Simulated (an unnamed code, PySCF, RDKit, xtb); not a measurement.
# Solving C3H10AlB, step by step, part 2 of 3

Task: start from the formula C3H10AlB, draw up candidate structures, narrow them down in stages, and characterise the one that lies lowest at 298.15 K.

xtb, the unnamed code and PySCF; isolated molecules. Earlier steps stand in the parts before.

**6. The relaxed candidates**

| label | spin | r2SCAN-D4/def2-SVP (kcal/mol) | PBE0-D3(BJ)/pcseg-1, relaxed (kcal/mol) | time | note |
| --- | --- | --- | --- | --- | --- |
| c589a | singlet | 0.0 | 0.0 | 1.7 min |  |
| c849b | singlet | 0.1 | 0.0 | 1.9 min | same minimum as c589a |
| c698b | singlet | 14.3 | 12.6 | 83 s |  |
| c923b | singlet | 13.9 | 12.7 | 47 s |  |
| c555b | singlet | 13.9 | 13.2 | 32 s | rearranged to [CH2]1[CH2]2[AlH2]3[CH3][BH]123 ‡ |
| c179a | singlet | 17.9 | 14.5 | 59 s |  |

‡ marks the bonded skeleton alone, with all bonds drawn single: no Lewis structure was assigned that passes a check against the bond lengths.

c589a: Bond lengths: C1–Al4 1.970 Å, C1–B5 1.542 Å, C2–B5 1.575 Å, C3–B5 1.575 Å, C1–H6 1.100 Å, C1–H7 1.101 Å, C2–H8 1.104 Å, C2–H9 1.098 Å, C2–H10 1.099 Å, C3–H11 1.102 Å, C3–H12 1.101 Å, C3–H13 1.097 Å, Al4–H14 1.591 Å, Al4–H15 1.591 Å. Some angles: Al4–C1–B5 106.7°, C1–B5–C2 120.2°, C1–B5–C3 120.9°, C2–B5–C3 118.8°, C1–Al4–H14 119.8°, C1–Al4–H15 119.9°, Al4–C1–H6 105.2°, Al4–C1–H7 104.1°, B5–C1–H6 114.5°, B5–C1–H7 113.7°.

c849b: Bond lengths: C3–Al4 1.969 Å, C1–B5 1.575 Å, C2–B5 1.575 Å, C3–B5 1.542 Å, C1–H6 1.099 Å, C1–H7 1.104 Å, C1–H8 1.098 Å, C2–H9 1.102 Å, C2–H10 1.101 Å, C2–H11 1.097 Å, C3–H12 1.101 Å, C3–H13 1.101 Å, Al4–H14 1.591 Å, Al4–H15 1.591 Å. Some angles: Al4–C3–B5 106.7°, C1–B5–C2 118.8°, C1–B5–C3 120.2°, C2–B5–C3 120.9°, C3–Al4–H14 119.9°, C3–Al4–H15 119.8°, Al4–C3–H12 105.1°, Al4–C3–H13 104.2°, B5–C3–H12 114.4°, B5–C3–H13 113.8°.

c698b: Bond lengths: C1–C2 1.522 Å, C3–Al4 1.976 Å, C2–B5 1.569 Å, C3–B5 1.528 Å, C1–H6 1.098 Å, C1–H7 1.097 Å, C1–H8 1.098 Å, C2–H9 1.105 Å, B5–H10 1.212 Å, C2–H11 1.104 Å, C3–H12 1.103 Å, C3–H13 1.098 Å, Al4–H14 1.589 Å, Al4–H15 1.590 Å. Some angles: C1–C2–B5 118.7°, Al4–C3–B5 105.9°, C2–B5–C3 124.3°, C1–C2–H9 110.5°, C1–C2–H11 110.6°, B5–C2–H9 107.0°, B5–C2–H11 106.4°, C2–C1–H6 111.6°, C2–C1–H7 112.1°, C2–C1–H8 111.4°.

c923b: Bond lengths: C1–C2 1.522 Å, C3–Al4 1.986 Å, C2–B5 1.577 Å, C3–B5 1.524 Å, C1–H6 1.097 Å, C1–H7 1.097 Å, C1–H8 1.111 Å, C2–H9 1.104 Å, C2–H10 1.102 Å, B5–H11 1.208 Å, C3–H12 1.102 Å, C3–H13 1.098 Å, Al4–H14 1.590 Å, Al4–H15 1.592 Å. Some angles: C1–C2–B5 116.5°, Al4–C3–B5 101.0°, C2–B5–C3 121.2°, C1–C2–H9 110.0°, C1–C2–H10 110.2°, B5–C2–H9 107.2°, B5–C2–H10 108.5°, C2–C1–H6 112.5°, C2–C1–H7 113.0°, C2–C1–H8 112.1°.

**7. Vibrations and thermal terms**

The lowest few in one piece go on as finalists (c555b, c179a drop out). Harmonic vibrations at PBE0-D3(BJ)/pcseg-1 test each finalist and give the zero-point energy and the thermal terms. The first, c589a:

input.yaml

```yaml
crystal:
  periodic: [false, false, false]
  atoms:
    - {symbol: C, position_ang: [0.367498, -0.422099, 0.016320]}
    - {symbol: C, position_ang: [-0.733682, 1.652706, 1.352376]}
    - {symbol: C, position_ang: [-1.463932, -0.887559, 1.961429]}
    - {symbol: Al, position_ang: [2.056637, -0.828015, 0.944441]}
    - {symbol: B, position_ang: [-0.609787, 0.105008, 1.085589]}
    - {symbol: H, position_ang: [0.634296, 0.312154, -0.758688]}
    - {symbol: H, position_ang: [0.065160, -1.384763, -0.424415]}
    - {symbol: H, position_ang: [-1.587997, 2.011655, 0.753039]}
    - {symbol: H, position_ang: [0.133728, 2.242646, 1.027885]}
    - {symbol: H, position_ang: [-0.972131, 1.909304, 2.393612]}
    - {symbol: H, position_ang: [-1.143847, -0.829858, 3.014834]}
    - {symbol: H, position_ang: [-2.520843, -0.580613, 1.974029]}
    - {symbol: H, position_ang: [-1.415538, -1.939837, 1.655017]}
    - {symbol: H, position_ang: [2.263302, -2.251328, 1.624954]}
    - {symbol: H, position_ang: [3.213573, 0.263196, 0.998561]}
basis:
  gaussian:
    orbitals: pcseg-1.json
hamiltonian:
  xc: {name: PBE0}
  dispersion: d3bj
scf:
  lower_state_search: "off"
phonons: {}
```

The basis set pcseg-1 is read from a file made from the Basis Set Exchange's data (not shown).

Command:

```console
$ dft run input.yaml --threads 2 --pin off --max-ram 4350MiB --events-out events.jsonl --progress --plain --runs-dir runs
```

The log of the run (excerpt; [...] marks lines left out):

```text
Warning: RAYON_NUM_THREADS=2 ignored (pool sized by the plan → 2); use --threads N
Functional definition: PBE0
  name "PBE0"
[...]
1410 factors; integrals over basis functions are off by at most 4.0e-4 eV
[...]
mean field -10538.37059504 eV, -387.2779762037 hartree, gradient 1.2e-6 eV, S^2 0.000000; 0 other end points of the search recorded, 0 dependent functions left out
[...]
Atom 12 at    -1.415538    -1.939837     1.655017 Å, force     0.000165     0.000181    -0.000172 eV/Å
Atom 13 at     2.263302    -2.251328     1.624954 Å, force    -0.000377     0.002152    -0.001437 eV/Å
Atom 14 at     3.213573     0.263196     0.998561 Å, force    -0.001173    -0.001484    -0.000182 eV/Å
Dipole moment:    -0.025001    -0.007241    -0.103497 e Å
[...]
Checks for a lower state left out: stability, starts, cluster_reference, orbital_swaps, neighbouring_geometries, increment
```

It took 3.6 min on 2 threads of Arm Neoverse V2, shared host.

**8. Thermal terms of the finalists**

At 298.15 K and 1 atm, ideal gas, rigid rotor and harmonic oscillator:

| label | SMILES | spin | point group | lowest mode (cm⁻¹) | zero-point (kcal/mol) | G − E (kcal/mol) |
| --- | --- | --- | --- | --- | --- | --- |
| c589a | CB(C)[CH2][AlH2] | singlet | C1 | 30 | 73.5 | 51.3 |
| c698b | CCB[CH2][AlH2] | singlet | C1 | 35 | 74.0 | 52.7 |
| c923b | CCB[CH2][AlH2] | singlet | C1 | 64 | 74.0 | 53.6 |

Chiral structures get −RT ln 2 for their mirror image.

**9. Last filter: a higher level**

Single points at CCSD(T)/def2-SVP + MP2/def2-TZVPP - MP2/def2-SVP on the refined geometries decide the order.

c589a, CCSD(T)/def2-SVP:

input.yaml, as its differences from that of step 7:

```diff
@@ -20,8 +20,5 @@
   gaussian:
-    orbitals: pcseg-1.json
-hamiltonian:
-  xc: {name: PBE0}
-  dispersion: d3bj
-scf:
-  lower_state_search: "off"
-phonons: {}
+    orbitals: def2-SVP
+correlation:
+  method: ccsd_t
+  frozen_orbitals: {C: 1, B: 1, H: 0, Al: 5}
```

Command:

```console
$ dft run input.yaml --threads 2 --pin off --max-ram 4350MiB --events-out events.jsonl --progress --plain --runs-dir runs
```

The log of the run (excerpt; [...] marks lines left out):

```text
Warning: RAYON_NUM_THREADS=2 ignored (pool sized by the plan → 2); use --threads N
Functional definition: HF
  name "HF"
[...]
1263 factors; integrals over basis functions are off by at most 1.4e-3 eV
[...]
mean field -10499.78408534 eV, -385.8599481271 hartree, gradient 4.5e-6 eV, S^2 0.000000; 0 other end points of the search recorded, 0 dependent functions left out
9 core orbitals not correlated: weight in the atoms' cores, before any rotation towards them, 1.000 or more for the frozen orbitals, at most 0.000 for the correlated occupied ones
reference -10499.78408534 eV, -385.8599481271 hartree; 14, 14 occupied and 101, 101 virtual orbitals, 1263 factors
second order -15.95223424 eV of doubles, -0.00000000 eV of singles
cycle   1  -17.28672903 eV  change    -1.3e0 eV  update   8.8e-2
[...]
cycle   9  -17.85161753 eV  change    2.1e-6 eV  update   1.7e-5
perturbative correction -0.52158993 eV, -0.0191680765 hartree
Total energy: -10518.15729281 eV, -386.5351510477 hartree
```

Wall time 12 s (2 threads of Arm Neoverse V2, shared host); peak memory 0.72 GiB.

**10. c589a at MP2/def2-TZVPP**

input.yaml, as its differences from that of step 9:

```diff
@@ -20,5 +20,5 @@
   gaussian:
-    orbitals: def2-SVP
+    orbitals: def2-TZVPP
 correlation:
-  method: ccsd_t
+  method: mp2
   frozen_orbitals: {C: 1, B: 1, H: 0, Al: 5}
```

Command:

```console
$ dft run input.yaml --threads 2 --pin off --max-ram 4350MiB --events-out events.jsonl --progress --plain --runs-dir runs
```

The log of the run (excerpt; [...] marks lines left out):

```text
Warning: RAYON_NUM_THREADS=2 ignored (pool sized by the plan → 2); use --threads N
[... 2 set-up lines as earlier in the session ...]
[...]
1755 factors; integrals over basis functions are off by at most 1.7e-3 eV
[...]
mean field -10506.27772412 eV, -386.0985849507 hartree, gradient 4.0e-6 eV, S^2 0.000000; 0 other end points of the search recorded, 0 dependent functions left out
9 core orbitals not correlated: weight in the atoms' cores, before any rotation towards them, 1.000 or more for the frozen orbitals, at most 0.000 for the correlated occupied ones
reference -10506.27772412 eV, -386.0985849507 hartree; 14, 14 occupied and 283, 283 virtual orbitals, 1755 factors
second order -19.52258194 eV of doubles, -0.00000000 eV of singles
Total energy: -10525.80030606 eV, -386.8160266039 hartree
```

Wall time 6.9 s (2 threads of Arm Neoverse V2, shared host); peak memory 0.89 GiB.

**11. c698b at CCSD(T)/def2-SVP**

input.yaml

```yaml
crystal:
  periodic: [false, false, false]
  atoms:
    - {symbol: C, position_ang: [-1.525930, -1.650286, 0.620023]}
    - {symbol: C, position_ang: [-0.245028, -0.922201, 1.000300]}
    - {symbol: C, position_ang: [0.810957, -1.350802, -1.489637]}
    - {symbol: Al, position_ang: [0.065467, 0.143803, -2.544910]}
    - {symbol: B, position_ang: [0.914084, -0.838192, -0.053446]}
    - {symbol: H, position_ang: [-2.012915, -1.184219, -0.246958]}
    - {symbol: H, position_ang: [-2.257868, -1.653140, 1.437711]}
    - {symbol: H, position_ang: [-1.329229, -2.698382, 0.358214]}
    - {symbol: H, position_ang: [-0.468163, 0.112554, 1.318733]}
    - {symbol: H, position_ang: [1.924338, -0.260209, 0.283326]}
    - {symbol: H, position_ang: [0.195365, -1.361560, 1.912924]}
    - {symbol: H, position_ang: [0.065693, -2.149872, -1.640872]}
    - {symbol: H, position_ang: [1.763781, -1.587423, -1.981314]}
    - {symbol: H, position_ang: [0.947450, 0.825442, -3.677497]}
    - {symbol: H, position_ang: [-1.428807, 0.622554, -2.286172]}
basis:
  gaussian:
    orbitals: def2-SVP
correlation:
  method: ccsd_t
  frozen_orbitals: {C: 1, B: 1, H: 0, Al: 5}
```

Command:

```console
$ dft run input.yaml --threads 2 --pin off --max-ram 4350MiB --events-out events.jsonl --progress --plain --runs-dir runs
```

The log of the run (excerpt; [...] marks lines left out):

```text
Warning: RAYON_NUM_THREADS=2 ignored (pool sized by the plan → 2); use --threads N
[... 2 set-up lines as earlier in the session ...]
[...]
1262 factors; integrals over basis functions are off by at most 1.3e-3 eV
[...]
mean field -10499.26782445 eV, -385.8409758891 hartree, gradient 2.4e-6 eV, S^2 0.000000; 0 other end points of the search recorded, 0 dependent functions left out
9 core orbitals not correlated: weight in the atoms' cores, before any rotation towards them, 1.000 or more for the frozen orbitals, at most 0.000 for the correlated occupied ones
reference -10499.26782445 eV, -385.8409758891 hartree; 14, 14 occupied and 101, 101 virtual orbitals, 1262 factors
second order -15.93830183 eV of doubles, -0.00000000 eV of singles
cycle   1  -17.28111222 eV  change    -1.3e0 eV  update   8.9e-2
[...]
cycle   9  -17.86200220 eV  change    1.6e-6 eV  update   2.1e-5
perturbative correction -0.52326465 eV, -0.0192296214 hartree
Total energy: -10517.65309130 eV, -386.5166219840 hartree
```

Run time: 12 s. Hardware: 2 threads of Arm Neoverse V2, shared host; peak memory 0.72 GiB.

**12. Putting it together**

Energies in kcal/mol from c589a; G adds the thermal terms to the CCSD(T)/def2-SVP + MP2/def2-TZVPP - MP2/def2-SVP energy. The columns left of the relaxed level are at the tight-binding geometries.

| label | SMILES | spin | GFN2-xTB | HF/STO-3G | r2SCAN-D4/def2-SVP | PBE0-D3(BJ)/pcseg-1 | HF/def2-SVP | MP2/def2-SVP | CCSD(T)/def2-SVP + MP2/def2-TZVPP - MP2/def2-SVP | G | share at equilibrium | T1 |
| --- | --- | --- | --- | --- | --- | --- | --- | --- | --- | --- | --- | --- |
| c589a | CB(C)[CH2][AlH2] | singlet | 0.0 | 0.0 | 0.0 | 0.0 | 0.0 | 0.0 | 0.0 | 0.0 | 100.0 % | 0.010 |
| c698b | CCB[CH2][AlH2] | singlet | -1.0 | 12.2 | 14.3 | 12.6 | 11.9 | 12.2 | 12.2 | 13.6 | < 0.1 % | 0.010 |
| c923b | CCB[CH2][AlH2] | singlet | -1.7 | 15.0 | 13.9 | 12.7 | 14.5 | 13.3 | 12.7 | 15.1 | < 0.1 % | 0.010 |

Lowest found: c589a, `CB(C)[CH2][AlH2]`, a singlet of point group C1. Bond lengths: C1–Al4 1.970 Å, C1–B5 1.542 Å, C2–B5 1.575 Å, C3–B5 1.575 Å, C1–H6 1.100 Å, C1–H7 1.101 Å, C2–H8 1.104 Å, C2–H9 1.098 Å, C2–H10 1.099 Å, C3–H11 1.102 Å, C3–H12 1.101 Å, C3–H13 1.097 Å, Al4–H14 1.591 Å, Al4–H15 1.591 Å. Some angles: Al4–C1–B5 106.7°, C1–B5–C2 120.2°, C1–B5–C3 120.9°, C2–B5–C3 118.8°, C1–Al4–H14 119.8°, C1–Al4–H15 119.9°, Al4–C1–H6 105.2°, Al4–C1–H7 104.1°, B5–C1–H6 114.5°, B5–C1–H7 113.7°.

```xyz
15

C     0.3675   -0.4221    0.0163
C    -0.7337    1.6527    1.3524
C    -1.4639   -0.8876    1.9614
Al    2.0566   -0.8280    0.9444
B    -0.6098    0.1050    1.0856
H     0.6343    0.3122   -0.7587
H     0.0652   -1.3848   -0.4244
H    -1.5880    2.0117    0.7530
H     0.1337    2.2426    1.0279
H    -0.9721    1.9093    2.3936
H    -1.1438   -0.8299    3.0148
H    -2.5208   -0.5806    1.9740
H    -1.4155   -1.9398    1.6550
H     2.2633   -2.2513    1.6250
H     3.2136    0.2632    0.9986
```

**13. Density, orbitals and dipole (PBE0/def2-SVPD)**

input.yaml

```yaml
crystal:
  periodic: [false, false, false]
  atoms:
    - {symbol: C, position_ang: [0.367498, -0.422099, 0.016320]}
    - {symbol: C, position_ang: [-0.733682, 1.652706, 1.352376]}
    - {symbol: C, position_ang: [-1.463932, -0.887559, 1.961429]}
    - {symbol: Al, position_ang: [2.056637, -0.828015, 0.944441]}
    - {symbol: B, position_ang: [-0.609787, 0.105008, 1.085589]}
    - {symbol: H, position_ang: [0.634296, 0.312154, -0.758688]}
    - {symbol: H, position_ang: [0.065160, -1.384763, -0.424415]}
    - {symbol: H, position_ang: [-1.587997, 2.011655, 0.753039]}
    - {symbol: H, position_ang: [0.133728, 2.242646, 1.027885]}
    - {symbol: H, position_ang: [-0.972131, 1.909304, 2.393612]}
    - {symbol: H, position_ang: [-1.143847, -0.829858, 3.014834]}
    - {symbol: H, position_ang: [-2.520843, -0.580613, 1.974029]}
    - {symbol: H, position_ang: [-1.415538, -1.939837, 1.655017]}
    - {symbol: H, position_ang: [2.263302, -2.251328, 1.624954]}
    - {symbol: H, position_ang: [3.213573, 0.263196, 0.998561]}
basis:
  gaussian:
    orbitals: def2-SVPD
magnetization:
  spin_polarized: false
  initial_magnetization: 0
hamiltonian:
  xc: pbe0
output:
  forces: true
  orbitals: {seedname: orbitals}
```

Command:

```console
$ dft run input.yaml --threads 2 --pin off --max-ram 4350MiB --events-out events.jsonl --progress --plain --runs-dir runs
```

The log of the run (excerpt; [...] marks lines left out):

```text
Warning: RAYON_NUM_THREADS=2 ignored (pool sized by the plan → 2); use --threads N
[... 2 set-up lines as earlier in the session ...]
[...]
1551 factors; their error is unknown
[...]
mean field -10534.80217764 eV, -387.1468392830 hartree, gradient 2.3e-5 eV, S^2 0.000000; 0 other end points of the search recorded, 0 dependent functions left out
[...]
reference -10534.80222675 eV, -387.1468410876 hartree; 23, 23 occupied and 161, 161 virtual orbitals, 1551 factors
[...]
Atom 10 at    -1.143847    -0.829858     3.014834 Å, force     0.027826     0.018852     0.067861 eV/Å
Atom 11 at    -2.520843    -0.580613     1.974029 Å, force    -0.074082     0.031916     0.001158 eV/Å
Atom 12 at    -1.415538    -1.939837     1.655017 Å, force     0.005923    -0.072138    -0.024791 eV/Å
Atom 13 at     2.263302    -2.251328     1.624954 Å, force     0.009640     0.014580    -0.008797 eV/Å
Atom 14 at     3.213573     0.263196     0.998561 Å, force    -0.005280    -0.018091     0.001564 eV/Å
Dipole moment:    -0.043286    -0.007112    -0.119656 e Å
```

Wall time 6 s (2 threads of Arm Neoverse V2, shared host); peak memory 0.49 GiB.

(Part 2 of 3 ends here.)
